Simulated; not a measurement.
# C2H9B2ClSi2: molecular dynamics, part 2 of 2

The plan is to follow the molecule's vibrations and see whether its bonds hold. The start is relaxed first. Runs: 121 steps of 1 fs under a Nosé-Hoover thermostat at 400 K; 120 steps of 2.5 fs at constant energy, with velocities drawn for 500 K. SMILES of the start: C[Si]1(C([SiH3])Cl)BB1.

RKS r2SCAN-D4/STO-3G. Earlier steps stand in the parts before.

## 6. The trajectory

One step in 9; energies are changes from step 0:

```
time (fs)  T (K)  potential energy change (meV/atom)  conserved energy change (meV/atom)
      0.0    400                                 0.0                                0.00
      9.0    180                                25.9                                0.79
     18.0    247                                19.2                                0.64
     27.0    204                                25.8                                0.67
     36.0    192                                29.4                                0.75
     45.0    197                                31.9                                0.79
     54.0    214                                33.5                                1.01
     63.0    268                                29.9                                0.66
     72.0    230                                38.1                                1.52
     81.0    384                                22.2                                0.61
     90.0    366                                26.7                                0.80
     99.0    328                                33.0                                0.71
    108.0    360                                31.7                                0.80
    117.0    304                                40.4                                1.00
    121.0    321                                40.0                                1.18
```

time (fs), T (K) and a bar:
```
      0.0        400 ##############################
      5.0        241 ########
     11.0        237 ########
     16.0        228 ######
     21.0        225 ######
     26.0        231 #######
     32.0        231 #######
     37.0        246 #########
     42.0        201 ###
     47.0        182 
     53.0        219 #####
     58.0        226 ######
     63.0        268 ############
     68.0        364 #########################
     74.0        298 ################
     79.0        317 ###################
     84.0        312 ##################
     89.0        376 ###########################
     95.0        387 ############################
    100.0        361 #########################
    105.0        365 #########################
    110.0        275 #############
    116.0        244 #########
    121.0        321 ###################
```

## 7. Snapshots as a file

Extended XYZ, with forces in eV/Å:

```xyz
16
time_fs=20.0 T=259 dE=0.2879
C    -1.575    0.107    1.308   -0.796   -0.600   -0.786
Si   -0.398    0.828    0.024    0.068    0.024   -0.011
C     1.244   -0.083    0.105    0.445   -2.018    0.130
Si    1.288   -1.934   -0.448   -0.545    0.540    0.777
Cl    1.851   -0.323    1.896   -0.120    0.550   -0.249
B     0.042    2.314   -1.289   -2.010   -0.296    0.364
B    -1.389    1.950   -1.226    0.294    0.370    0.021
H    -2.442    0.769    1.393   -0.100    0.038    0.061
H    -1.131    0.010    2.287    0.545    0.011    0.619
H    -1.968   -0.903    1.027    0.440    0.743    0.009
H     2.093    0.339   -0.442    0.076    0.902    0.123
H     0.981   -2.098   -1.823   -0.390    0.046   -0.730
H     0.381   -2.654    0.403   -0.269   -0.149   -0.091
H     2.591   -2.459   -0.242    0.681   -0.052    0.117
H     1.141    2.377   -1.566    0.963    0.017   -0.207
H    -2.544    2.055   -0.977    0.718   -0.125   -0.147
16
time_fs=40.0 T=164 dE=0.5482
C    -1.611    0.193    1.349   -0.103   -2.337   -0.429
Si   -0.449    0.843    0.041    0.545    0.263   -0.726
C     1.227   -0.124    0.127   -0.428    0.572   -0.171
Si    1.358   -1.910   -0.417   -0.115   -0.825   -1.714
Cl    1.843   -0.382    1.855    0.150    0.502    1.321
B     0.061    2.289   -1.357   -3.074   -0.534    0.865
B    -1.386    1.980   -1.246    0.342    0.096    0.095
H    -2.588    0.648    1.496   -0.066    0.475   -0.356
H    -1.083    0.198    2.285    0.453    0.233    1.038
H    -1.783   -0.911    1.159    0.047    1.210    0.028
H     2.015    0.491   -0.335   -0.040    0.024   -0.142
H     0.878   -1.973   -1.853    0.708   -0.141    1.328
H     0.396   -2.656    0.398    0.523    0.078   -0.244
H     2.798   -2.340   -0.233   -1.566    0.295   -0.303
H     1.159    2.310   -1.574    1.525    0.006   -0.369
H    -2.559    2.044   -1.012    1.098    0.082   -0.220
16
time_fs=60.0 T=166 dE=0.6558
C    -1.573    0.224    1.417   -1.331   -0.709   -0.769
Si   -0.448    0.845    0.025   -0.204   -0.778    0.769
C     1.183   -0.111    0.106   -0.013   -0.344    1.142
Si    1.370   -1.911   -0.483   -0.303    1.237    0.650
Cl    1.837   -0.386    1.911   -0.573    0.494   -0.492
B     0.064    2.213   -1.347   -2.593    0.113    0.332
B    -1.401    1.980   -1.269    0.401    0.402    0.072
H    -2.513    0.761    1.254   -0.261   -0.050    0.317
H    -1.249    0.443    2.426    0.628    0.361    0.433
H    -1.841   -0.871    1.417    0.646    0.994   -0.454
H     1.905    0.621   -0.263    0.792   -0.483   -0.529
H     1.021   -2.113   -1.803   -0.648   -0.002   -1.914
H     0.663   -2.856    0.290   -0.662   -0.279    0.698
H     2.721   -2.158   -0.361    1.911   -0.477    0.124
H     1.149    2.187   -1.650    1.258   -0.097   -0.318
H    -2.550    2.231   -1.053    0.951   -0.381   -0.061
16
time_fs=81.0 T=384 dE=0.3550
C    -1.573    0.340    1.425   -0.013   -0.350    1.929
Si   -0.430    0.805    0.037    1.048   -0.310   -0.530
C     1.259   -0.219    0.202   -0.876    1.555   -0.736
Si    1.384   -1.911   -0.598   -0.686   -0.947   -0.143
Cl    1.787   -0.331    1.962    0.151   -0.030    0.638
B     0.048    2.149   -1.355   -1.948   -0.133    0.640
B    -1.401    1.968   -1.256   -0.322   -0.179    0.174
H    -2.646    0.641    1.405    0.911    0.149   -0.329
H    -1.107    0.695    2.396   -0.653   -0.098   -1.054
H    -1.549   -0.753    1.532   -0.126   -0.139   -0.117
H     1.978    0.475   -0.276    0.198   -0.260    0.178
H     0.832   -1.794   -1.960    0.146   -0.151    0.651
H     0.603   -2.822    0.266    0.320    0.384   -0.710
H     2.750   -2.412   -0.688   -0.210    0.311    0.106
H     1.129    2.091   -1.659    1.213   -0.010   -0.427
H    -2.554    1.989   -0.960    0.847    0.210   -0.270
16
time_fs=101.0 T=344 dE=0.5081
C    -1.512    0.382    1.478   -0.358    1.744    0.592
Si   -0.326    0.729    0.032   -1.077    0.995    0.100
C     1.283   -0.168    0.202    0.679   -2.347   -0.153
Si    1.338   -1.915   -0.715    0.393    1.249   -0.198
Cl    1.729   -0.273    2.049    0.063   -0.080   -0.861
B     0.002    2.090   -1.346    0.764    0.009   -0.167
B    -1.414    1.891   -1.231   -0.656    0.015    0.179
H    -2.541    0.706    1.167    0.951   -0.087    0.507
H    -1.189    0.971    2.412   -0.570   -0.833   -1.553
H    -1.594   -0.655    1.772    0.284   -0.766    0.034
H     2.140    0.278   -0.333   -0.108    0.846    0.524
H     0.732   -1.614   -2.037    0.545   -0.261    0.728
H     0.525   -2.932   -0.091    0.197   -0.084    0.165
H     2.798   -2.213   -0.836   -1.234   -0.119    0.066
H     1.075    2.054   -1.774    0.185    0.019   -0.026
H    -2.516    2.091   -0.926   -0.058   -0.300    0.065
16
time_fs=121.0 T=321 dE=0.6393
C    -1.416    0.433    1.477   -0.448    1.068    1.007
Si   -0.286    0.725    0.026    1.034   -0.563    0.448
C     1.343   -0.277    0.253    0.350    1.461   -0.822
Si    1.313   -1.849   -0.793   -0.939   -0.394    2.370
Cl    1.669   -0.243    2.087    0.218   -0.762   -0.063
B    -0.022    2.006   -1.348    2.392    0.718   -1.232
B    -1.417    1.805   -1.190   -0.805   -0.072   -0.572
H    -2.471    0.611    1.162    0.704    0.073    0.553
H    -1.114    1.148    2.326   -0.731   -1.143   -1.343
H    -1.343   -0.587    1.855    0.118   -0.239    0.145
H     2.203    0.307   -0.157   -0.566    0.105    0.249
H     0.771   -1.578   -2.038   -0.695    0.664   -1.550
H     0.463   -2.756   -0.103   -0.514   -0.474    0.134
H     2.519   -2.500   -0.962    1.888   -0.560   -0.147
H     1.042    2.032   -1.881   -0.790   -0.064    0.527
H    -2.486    1.736   -0.841   -1.215    0.181    0.297
```

Reading of run 1. Against a set 400 K the second half averages 318 K with a spread of 50 K; 32 meV/atom has gone into potential energy, and a thermostat that acts over some 50 fs has not made it up in 121 fs. The conserved energy strays from its start by at most 1.60 meV/atom, 5.2 % of the mean kinetic energy, which is poor: the step of 1 fs is too long for the fastest motion. The bonds all hold.

## 8. Run 2

120 steps of 2.5 fs at constant energy, with velocities drawn for 500 K, starting from the last frame of an earlier run, with new velocities.

Input file input.yaml:

```yaml
crystal:
  periodic: [false, false, false]
  atoms:
    - { symbol: C, position_ang: [-1.416334, 0.432999, 1.476742] }
    - { symbol: Si, position_ang: [-0.285735, 0.724954, 0.026081] }
    - { symbol: C, position_ang: [1.343429, -0.277335, 0.252657] }
    - { symbol: Si, position_ang: [1.313186, -1.849147, -0.793203] }
    - { symbol: Cl, position_ang: [1.668762, -0.243197, 2.087116] }
    - { symbol: B, position_ang: [-0.022281, 2.006504, -1.3479] }
    - { symbol: B, position_ang: [-1.416451, 1.805004, -1.18953] }
    - { symbol: H, position_ang: [-2.471473, 0.611339, 1.161605] }
    - { symbol: H, position_ang: [-1.113603, 1.148015, 2.326007] }
    - { symbol: H, position_ang: [-1.342813, -0.587273, 1.855106] }
    - { symbol: H, position_ang: [2.203424, 0.307477, -0.156933] }
    - { symbol: H, position_ang: [0.770746, -1.578174, -2.037473] }
    - { symbol: H, position_ang: [0.463077, -2.75639, -0.103108] }
    - { symbol: H, position_ang: [2.518865, -2.500162, -0.961899] }
    - { symbol: H, position_ang: [1.041744, 2.032073, -1.881445] }
    - { symbol: H, position_ang: [-2.485828, 1.735526, -0.841239] }
basis:
  gaussian: { orbitals: STO-3G }
hamiltonian:
  xc: r2scan
  dispersion: d4
md:
  timestep: 2.5
  n_steps: 120
  ensemble: nve
  temperature: 500.0
  initial_velocities: maxwell_boltzmann
  seed: 513
scf:
  lower_state_search: "off"
```

Launch:

```console
$ dft run input.yaml --threads 1 --pin off --max-ram 2048MiB --backend cpu --events-out ev --progress --plain --runs-dir out
```

What it wrote, shortened:

```text
Warning: RAYON_NUM_THREADS=1 ignored (pool sized by the plan → 1); use --threads N
[...]
Functional definition: r2SCAN
[...]
775 factors; integrals over basis functions are off by at most 2.8e-5 eV
[...]
mean field -31483.70296902 eV, -1157.0047436912 hartree, gradient 2.7e-6 eV, S^2 0.000000; 0 other end points of the search recorded, 0 dependent functions left out
[...]
reference -31483.70297707 eV, -1157.0047439868 hartree; 38, 38 occupied and 18, 18 virtual orbitals, 775 factors
md step     0: t =     0.00 fs  T =   500.0 K  F+E_penalty+E_count = -31483.83058819 eV  E_kin = 0.904820 eV  conserved = -31482.92576820 eV  (15 SCF iters)
[...]
md step    14: t =    35.00 fs  T =   428.3 K  F+E_penalty+E_count = -31483.66785245 eV  E_kin = 0.775087 eV  conserved = -31482.89276514 eV  (18 SCF iters, 7 dispersion substeps)
[...]
md step    28: t =    70.00 fs  T =   383.8 K  F+E_penalty+E_count = -31483.54727113 eV  E_kin = 0.694616 eV  conserved = -31482.85265537 eV  (19 SCF iters, 7 dispersion substeps)
[...]
md step    42: t =   105.00 fs  T =   485.0 K  F+E_penalty+E_count = -31483.67954064 eV  E_kin = 0.877676 eV  conserved = -31482.80186424 eV  (19 SCF iters, 7 dispersion substeps)
[...]
md step    56: t =   140.00 fs  T =   312.8 K  F+E_penalty+E_count = -31483.34723125 eV  E_kin = 0.566057 eV  conserved = -31482.78117461 eV  (19 SCF iters, 7 dispersion substeps)
md step    57: t =   142.50 fs  T =   364.9 K  F+E_penalty+E_count = -31483.48258914 eV  E_kin = 0.660363 eV  conserved = -31482.82222616 eV  (18 SCF iters, 7 dispersion substeps)
md step    58: t =   145.00 fs  T =   475.5 K  F+E_penalty+E_count = -31483.69328936 eV  E_kin = 0.860504 eV  conserved = -31482.83278540 eV  (18 SCF iters, 7 dispersion substeps)
```

## 9. The output, continued: dynamics from the last frame of an earlier run

Output, continued, shortened:

```text
md step    59: t =   147.50 fs  T =   455.9 K  F+E_penalty+E_count = -31483.67244732 eV  E_kin = 0.825101 eV  conserved = -31482.84734593 eV  (18 SCF iters, 7 dispersion substeps)
[...]
md step    74: t =   185.00 fs  T =   555.7 K  F+E_penalty+E_count = -31483.85945641 eV  E_kin = 1.005600 eV  conserved = -31482.85385649 eV  (19 SCF iters, 5 dispersion substeps)
[...]
md step    89: t =   222.50 fs  T =   385.9 K  F+E_penalty+E_count = -31483.20312181 eV  E_kin = 0.698314 eV  conserved = -31482.50480812 eV  (19 SCF iters, 5 dispersion substeps)
[...]
md step   104: t =   260.00 fs  T = 101624.7 K  F+E_penalty+E_count = -31472.80824753 eV  E_kin = 183.904066 eV  conserved = -31288.90418148 eV  (28 SCF iters, 69 dispersion substeps)
[...]
Atom 8 at    -1.440073     0.651889     2.414003 Å, force    -0.917336    -1.392468    -1.397080 eV/Å
Atom 9 at    -1.802840    -1.057834     1.658332 Å, force     0.437783     2.576252    -0.259791 eV/Å
Atom 10 at     1.972086     0.052355    -0.484948 Å, force    -1.040617     0.918591     1.311295 eV/Å
Atom 11 at     1.218069    -1.778870    -2.169817 Å, force    -0.298060    -0.433136     2.316103 eV/Å
Atom 12 at    -0.043967    -2.695579    -0.195746 Å, force    -0.439929    -0.742745    -0.232747 eV/Å
Atom 13 at     2.373132    -2.741020    -0.194380 Å, force    -0.620201     0.022206    -0.347156 eV/Å
Atom 14 at    87.828277    16.670746   -18.875071 Å, force    -0.000023    -0.000001    -0.000001 eV/Å
Atom 15 at    -6.465445    -0.119789    -1.960331 Å, force    -0.009339    -0.099795    -0.065679 eV/Å
Dipole moment:    -9.153887    -1.705172     1.279247 e Å
Checks for a lower state left out: stability, starts, cluster_reference, orbital_swaps, neighbouring_geometries, increment
```

It took 9.8 min on 1 thread of Arm Neoverse V2, shared host; peak memory 0.11 GiB.

## 10. The trajectory

One step in 9; energies are changes from step 0:

```
time (fs)  T (K)  potential energy change (meV/atom)  total energy change (meV/atom)
      0.0    500                                 0.0                            0.00
     22.5    350                                23.5                            6.54
     45.0    384                                19.5                            6.38
     67.5    496                                 0.3                           -0.23
     90.0    431                                11.5                            3.65
    112.5    311                                31.5                           10.06
    135.0    445                                13.0                            6.85
    157.5    348                                27.3                           10.21
    180.0    378                                27.6                           13.78
    202.5    458                                22.2                           17.38
    225.0    575                                 2.7                           11.20
    247.5   1702                                28.4                          164.28
    270.0  99109                               952.1                        12105.05
    292.5  98100                              1058.2                        12096.97
    300.0  98024                              1075.4                        12105.70
```

time (fs), T (K) and a bar:
```
      0.0        500 
     12.5        461 
     25.0        394 
     40.0        537 
     52.5        422 
     65.0        366 
     77.5        441 
     92.5        373 
    105.0        485 
    117.5        516 
    130.0        373 
    142.5        365 
    157.5        348 
    170.0        316 
    182.5        441 
    195.0        540 
    207.5        463 
    222.5        386 
    235.0        604 
    247.5       1702 
    260.0     101625 ##############################
    275.0      98709 #############################
    287.5      97991 #############################
    300.0      98024 #############################
```

Bonds that form or break, judged by distance (formed within 1.15 times the sum of covalent radii and held on average over 10 fs, broken when stretched by half; pairs already stretched at the start don't count as bonds):

```
time (fs)    bond   event
    245.0  B6–H15  breaks
    265.0   B6–B7  breaks
    267.5  Si2–B7  breaks
```

Reading of run 2. The run blows up, reaching 102579 K, so it describes no real motion.

## 11. What came out

What follows sums up all 2 parts.

| quantity | value |
| --- | --- |
| relaxation of the start | 23 moves, 2.306 eV lower |
| run 1: length | 121 steps of 1 fs |
| run 1: temperature, first and last step | 400 and 321 K |
| run 1: temperature, second half | mean 318 K, from 197 to 404 K |
| run 1: potential energy, second half | +32 meV/atom from this run's first step |
| run 1: largest change of the conserved energy | 1.60 meV/atom |
| run 1: bonds formed or broken | 0 |
| run 2: length | 120 steps of 2.5 fs |
| run 2: temperature, first and last step | 500 and 98024 K |
| run 2: temperature, second half | mean 33126 K, from 244 to 102579 K |
| run 2: potential energy, second half | +353 meV/atom from this run's first step |
| run 2: largest change of the total energy | 12127.47 meV/atom |
| run 2: bonds formed or broken | 3 |

Mean temperatures of the second halves: 318 K, none that means anything (unstable run). Bonds changed in run 2 (an artefact of the unstable or too long step). 300 fs on 16 atoms is far too short and small for converged averages. The nuclei move classically, without zero-point motion, which matters most for hydrogen. The basis is very small, so the numbers are rough.
